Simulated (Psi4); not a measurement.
# BClF2 (SMILES FB(F)Cl): HSE06/aug-cc-pVDZ

Aim: the vertical singlet–triplet gap of BClF2 at HSE06/aug-cc-pVDZ, from 2 runs. 

The results are computed with Psi4 1.11.

### Step 1. The molecule

The species is BClF2 (4 atoms), meant as a singlet with charge 0. SMILES: `FB(F)Cl`. Geometry: relaxed at PBE0-D4/def2-TZVP.

Bond lengths: F1–B2 1.310 Å, B2–F3 1.310 Å, B2–Cl4 1.740 Å. Angles: F1–B2–F3 119.0°, F1–B2–Cl4 120.5°, F3–B2–Cl4 120.5°.

### Step 2. The energy at HSE06/aug-cc-pVDZ

The input, run.py:

```python
import psi4

psi4.set_memory(1600000000)
psi4.set_num_threads(1)
psi4.set_output_file('psi4.out', False)

geom = psi4.geometry("""
0 1
F     -0.173700    -1.254300    -0.546300
B     -0.067100    -0.041300    -0.062000
F     -1.011600     0.830100    -0.317700
Cl     1.307900     0.405300     0.905700
symmetry c1
""")

options = {'basis': 'aug-cc-pVDZ', 'puream': True, 'e_convergence': 1e-09, 'd_convergence': 1e-08, 'scf_type': 'pk', 'dft_radial_points': 99, 'dft_spherical_points': 590}
psi4.set_options(options)

e_tot, wfn = psi4.energy("HSE06", molecule=geom, return_wfn=True)
psi4.oeprop(wfn, "DIPOLE", "LOWDIN_CHARGES", "QUADRUPOLE")
print('E =', round(e_tot, 9))
```

The run is started by

```sh
$ python run.py
```

psi4.out:

```text
[...]
  Running in c1 symmetry.
[...]
  Nuclear repulsion =  142.136300753478139
[...]
  Multiplicity = 1
[...]
  Nalpha       = 20
  Nbeta        = 20
[...]
    Number of basis functions: 96
[...]
   @RKS iter   1:  -684.50394523036164   -2.91235e-01   5.20019e-03 DIIS/ADIIS
[...]
   @RKS iter  10:  -684.59053812588195   -1.03455e-11   8.57998e-09 DIIS
[...]
    Orbital Energies [Eh]
    ---------------------
    Doubly Occupied:
       1A   -101.736722     2A    -24.822514     3A    -24.822460
       4A     -9.547040     5A     -7.277592     6A     -7.272045
       7A     -7.270421     8A     -6.949505     9A     -1.293417
      10A     -1.264654    11A     -0.878122    12A     -0.616037
      13A     -0.574944    14A     -0.535641    15A     -0.527621
      16A     -0.468603    17A     -0.456364    18A     -0.430466
      19A     -0.364469    20A     -0.350377
[...]
  @RKS Final Energy:  -684.59053812588195
   => Energetics <=
    Nuclear Repulsion Energy =            142.1363007534781389
    One-Electron Energy =               -1229.4349332793951817
    Two-Electron Energy =                 443.3945701310735785
    DFT Exchange-Correlation Energy =     -40.6864757310384348
    Empirical Dispersion Energy =           0.0000000000000000
    VV10 Nonlocal Energy =                  0.0000000000000000
    Total Energy =                       -684.5905381258819489
[...]
 Multipole Moments:
 ------------------------------------------------------------------------------------
     Multipole            Electronic (a.u.)      Nuclear  (a.u.)        Total (a.u.)
 ------------------------------------------------------------------------------------
 L = 1.  Multiply by 2.5417464519 to convert [e a0] to [Debye]
 Dipole X            :         -0.9242075            0.9901965            0.0659890
 Dipole Y            :         -0.2998856            0.3216348            0.0217492
 Dipole Z            :         -0.6502696            0.6969061            0.0466366
 Magnitude           :                                                    0.0836812
 L = 2.  Multiply by 1.3450342976 to convert [e a0^2] to [Debye ang]
 Quadrupole XX       :       -147.4443233          126.5504427          -20.8938806
 Quadrupole XY       :         -8.8331777            9.3786166            0.5454389
[...]
```

The script printed:

```text
E = -684.590538126
```

It took 41 s on 1 thread of Intel Xeon Platinum 8259CL at 2.50GHz (Skylake/Cascade Lake), shared host; peak memory 0.84 GiB.

### Step 3. The triplet: energy and forces at UHSE06/aug-cc-pVDZ

The input, calc.in:

```
memory 1.6 GB

molecule {
  0 3
  F     -0.173700    -1.254300    -0.546300
  B     -0.067100    -0.041300    -0.062000
  F     -1.011600     0.830100    -0.317700
  Cl     1.307900     0.405300     0.905700
  symmetry c1
  no_reorient
  no_com
}

set basis aug-cc-pVDZ
set reference uks
set puream true
set e_convergence 1e-09
set d_convergence 1e-08
set scf_type pk
set dft_radial_points 99
set dft_spherical_points 590
set maxiter 100

e = gradient("hse06")
```

The run is started by

```sh
$ psi4 -i calc.in -o calc.out -n 1
```

calc.out:

```text
[...]
  Running in c1 symmetry.
[...]
  Nuclear repulsion =  142.136300753478139
[...]
  Multiplicity = 3
[...]
  Nalpha       = 21
  Nbeta        = 19
[...]
    Number of basis functions: 96
[...]
   @UKS iter   1:  -684.12150586678604    9.12043e-02   6.53862e-03 ADIIS/DIIS
[...]
   @UKS iter  13:  -684.30031034026456   -7.38964e-12   6.62951e-09 DIIS
[...]
   @S^2 Observed:                2.005845567E+00
[...]
    Orbital Energies [Eh]
    ---------------------
    Alpha Occupied:
       1A   -101.859164     2A    -24.784505     3A    -24.784479
       4A     -9.662540     5A     -7.403995     6A     -7.386961
       7A     -7.381747     8A     -6.843417     9A     -1.254837
      10A     -1.227717    11A     -0.971156    12A     -0.591956
      13A     -0.545364    14A     -0.543810    15A     -0.503293
      16A     -0.478529    17A     -0.442847    18A     -0.439147
      19A     -0.433000    20A     -0.421998    21A     -0.074180
    Alpha Virtual:
      22A     -0.028270    23A      0.019456    24A      0.019779
      25A      0.022094    26A      0.038659    27A      0.068772
[...]
  @UKS Final Energy:  -684.30031034026456
   => Energetics <=
    Nuclear Repulsion Energy =            142.1363007534781389
    One-Electron Energy =               -1228.5834425114369424
    Two-Electron Energy =                 442.8188847856935126
    DFT Exchange-Correlation Energy =     -40.6720533679992116
    Empirical Dispersion Energy =           0.0000000000000000
    VV10 Nonlocal Energy =                  0.0000000000000000
    Total Energy =                       -684.3003103402645593
[...]
 Multipole Moments:
 ------------------------------------------------------------------------------------
     Multipole            Electronic (a.u.)      Nuclear  (a.u.)        Total (a.u.)
 ------------------------------------------------------------------------------------
 L = 1.  Multiply by 2.5417464519 to convert [e a0] to [Debye]
 Dipole X            :        -20.1853786           21.2237031            1.0383244
 Dipole Y            :         -5.0780681            5.4155771            0.3375090
 Dipole Z            :        -13.0852368           13.8155987            0.7303619
 Magnitude           :                                                    1.3135671
[...]
  -Total Gradient:
     Atom            X                  Y                   Z
    ------   -----------------  -----------------  -----------------
       1       -0.006586625834     0.068964317940     0.020089703129
       2       -0.002874954162    -0.000787127520    -0.002066318929
       3        0.044105838543    -0.056928909774     0.006333087164
       4       -0.034623935428    -0.011241747619    -0.024342127605
[...]
```

Run time: 93 s. Hardware: 1 thread of Intel Xeon Platinum 8259CL at 2.50GHz (Skylake/Cascade Lake), shared host; peak memory 0.83 GiB.

### Step 4. Summary of results

At HSE06/aug-cc-pVDZ:

| quantity | value |
| --- | --- |
| singlet: total energy | -684.59054 Eh |
| singlet: dipole moment | 0.21 D |
| singlet: HOMO energy | -9.53 eV |
| singlet: LUMO energy | -0.70 eV |
| singlet: HOMO–LUMO gap | 8.83 eV |
| triplet: total energy | -684.30031 Eh |
| triplet: dipole moment | 3.34 D |
| triplet: HOMO energy (highest over α and β) | -2.02 eV |
| triplet: ⟨S²⟩ | 2.006 |
| triplet: largest force on an atom | 3.717 eV/Å |
| vertical energy of the triplet above the singlet | 7.898 eV |

At this shape the triplet lies 7.90 eV (182 kcal/mol) above the singlet.
